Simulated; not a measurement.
# WO3: the cost of one run

Program: an electronic-structure code. Level of theory: DFT PBE, scalar-relativistic, plane waves, PAW. These are calculated values, not measurements.

1 further run of the same task is left out (set aside as unsound or not needed).

**1. Starting point**

The structure is tetragonal, space group I4_1/amd (No. 141). Conventional cell: a = 8.860 Å, b = 8.860 Å, c = 4.836 Å, α = 90.00°, β = 90.00°, γ = 90.00°. W (site symmetry -4m2) has 6 O at 2.30 to 2.42 Å as nearest neighbours. O (site symmetry -4m2) has 2 W at 2.42 Å as nearest neighbours. O (site symmetry 2/m) is surrounded by 2 W at 2.30 Å.

Structure file:

```
CELL_PARAMETERS angstrom
-4.42978 4.42978 2.41817
4.42978 -4.42978 2.41817
4.42978 4.42978 -2.41817
ATOMIC_POSITIONS crystal
W 0.00000 0.00000 0.00000
W 0.75000 0.25000 0.50000
O 0.50000 0.50000 0.00000
O 0.87500 0.62500 0.75000
O 0.87500 0.12500 0.25000
O 0.87500 0.12500 0.75000
O 0.37500 0.12500 0.25000
O 0.25000 0.75000 0.50000
```

A structure generator made this guess: 6-connected net, bridging atoms on its edges (I4_1/amd, No. 141). Its size is a rough estimate.

**2. A first look at the guess**

File input.yaml:

```yaml
crystal:
  lattice:
    - [-4.42978255, 4.42978255, 2.41816705]
    - [4.42978255, -4.42978255, 2.41816705]
    - [4.42978255, 4.42978255, -2.41816705]
  atoms:
    - { symbol: W, position: [0.0, 0.0, 0.0] }
    - { symbol: W, position: [0.75, 0.25, 0.5] }
    - { symbol: O, position: [0.5, 0.5, 0.0] }
    - { symbol: O, position: [0.875, 0.625, 0.75] }
    - { symbol: O, position: [0.875, 0.125, 0.25] }
    - { symbol: O, position: [0.875, 0.125, 0.75] }
    - { symbol: O, position: [0.375, 0.125, 0.25] }
    - { symbol: O, position: [0.25, 0.75, 0.5] }
basis:
  ecutwfc: 420
kpoints:
  mp_grid: { grid: [4, 4, 4] }
hamiltonian:
  xc: pbe
scf:
  occupations: { method: gaussian, width: 0.1 }
  lower_state_search: "off"
output:
  forces: true
  stress: true
  eigenvalues: true
```

The run is started by

```bash
> dft run input.yaml --threads 1 --pin off --max-ram 2560MiB --backend cpu --events-out ev --progress --plain --runs-dir out
```

Q: Estimate wall time and peak memory on 1 thread of Arm Neoverse V2, shared host.

About 5.2 s, with a peak of 0.43 GiB.
